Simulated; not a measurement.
A first try at a polarisability from point charges of Br₂H₂OSn, SMILES [OH][SnH]([Br])[Br], using the program through its Python package.

`br2h2osn_field.py`
```python
'''Response of Br2H2OSn to a pair of distant point charges.'''

import warnings

import dft
import numpy as np

BASIS = 'def2-SVP'
XC = 'PBE'
VDW = 'd4'

GEOMETRY = '''
O     0.45310    0.98230   -1.22770
Sn    0.08300   -0.19730    0.28630
Br    1.81040   -1.99870    0.28330
Br   -2.11960   -1.23010    0.05840
H    -0.35360    1.65390   -1.22900
H     0.16870    0.72580    1.78260
'''

warnings.simplefilter('ignore', dft.DeckWarning)

geometry = dft.Crystal.molecule()
for line in GEOMETRY.strip().splitlines():
    symbol, *xyz = line.split()
    geometry = geometry.atom(symbol, [float(v) for v in xyz])

calc = (
    geometry.calculation()
    .basis(gaussian=BASIS)  # atom-centred Gaussian functions
    .functional(XC, dispersion=VDW)
    .hubbard('O', 'p', u_eff=4.0)
    .forces()
)
# charges +q and -q at -R and +R make a nearly even field 2 k q / R^2 at the centre
centre = np.mean([site.position_ang for site in geometry.cartesian_sites], axis=0)
field = 2 * 14.399645 * 4.0 / 25.0 ** 2


def dipole(axis, sign):
    arm = 25.0 * np.eye(3)[axis]
    pair = [{'charge': sign * 4.0, 'position_ang': (centre - arm).tolist()}, {'charge': -sign * 4.0, 'position_ang': (centre + arm).tolist()}]
    deck = calc.input().set(dft.key.basis.gaussian.point_charges, pair)
    return np.array(dft.Session.from_dict(deck).plan().execute().report['charge_distribution']['dipole_moment_e_ang'])


print(f'field {field:.4f} V/A')
alpha = np.array([(dipole(axis, 1) - dipole(axis, -1)) / (2 * field) * 14.399645 for axis in range(3)])
print('polarisability tensor (A^3)')
print(np.array2string(alpha, precision=3, suppress_small=True))
print(f'mean {np.trace(alpha) / 3:.3f} A^3 = {np.trace(alpha) / 3 / 0.14818471:.2f} bohr^3')
```

```console
$ python br2h2osn_field.py
field 0.1843 V/A
Traceback (most recent call last):
  File "br2h2osn_field.py", line 48, in <module>
    alpha = np.array([(dipole(axis, 1) - dipole(axis, -1)) / (2 * field) * 14.399645 for axis in range(3)])
                       ~~~~~~^^^^^^^^^
  File "br2h2osn_field.py", line 44, in dipole
    return np.array(dft.Session.from_dict(deck).plan().execute().report['charge_distribution']['dipole_moment_e_ang'])
                    ~~~~~~~~~~~~~~~~~~~~~~~~^^^^^^
dft.RefusalError: invalid value for `basis.gaussian`: such a run doesn't read hamiltonian.hubbard; remove what it names
$ echo $?
1
```

Find the fault and give the corrected script.

The fault: a Hubbard U isn't read in a Gaussian basis. The change:

```diff
--- before
+++ after
@@ -31,3 +31,2 @@
     .functional(XC, dispersion=VDW)
-    .hubbard('O', 'p', u_eff=4.0)
     .forces()
```

After the fix:

```console
$ python br2h2osn_field.py
field 0.1843 V/A
polarisability tensor (A^3)
[[12.866 -0.727  0.328]
 [-0.768 10.643 -0.084]
 [ 0.317 -0.06   8.111]]
mean 10.540 A^3 = 71.13 bohr^3
```

Reading the output:
- The geometry is a force-field or estimated start, not a minimum of this method, and the basis set is short of its limit. The field of two point charges is only nearly even.
- def2 sets replace the cores of elements past krypton by effective core potentials.
- Without diffuse functions polarisabilities are unreliable, as a rule too low, and they change with the bond lengths of this unrelaxed start.
- Wall time of the script: 24 s on 1 thread of Arm Neoverse V1 (shared host), peak memory 0.23 GiB.
